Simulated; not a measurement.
ZrB, 2 atoms in the cell. It takes space group Fm-3m (No. 225, cubic). The conventional cell has a = 4.650 Å, b = 4.650 Å, c = 4.650 Å, α = 90.00°, β = 90.00°, γ = 90.00°. Around Zr (site symmetry m-3m) lie 6 B at 2.33 Å. B (site symmetry m-3m) is surrounded by 6 Zr at 2.33 Å. 

```yaml
Program: an electronic-structure code
Task: elastic constants
Functional: PBE
Potentials_or_basis: built-in PAW
Cutoff: "420 eV (not typed: the program's choice for these potentials)"
k_mesh: 7 × 7 × 7
Occupations: fermi-dirac, width 0.05 eV
Spin: no spin polarisation
Atoms_under_strain: relaxed
```

Potentials or basis: built-in PAW.

The run is started by

```sh
$ dft run input.yaml --threads 2 --pin off --max-ram 5632MiB --backend cpu --events-out ev --progress --plain --runs-dir out
```

Hardware: 2 threads of Arm Neoverse V1 (shared host).

How long does it take, and how much memory?

Run time: 3.2 s on 2 threads of Arm Neoverse V1 (shared host), peak memory 0.31 GiB. Counts: scf iterations 35, plane waves 531, k points 20, bands 12.
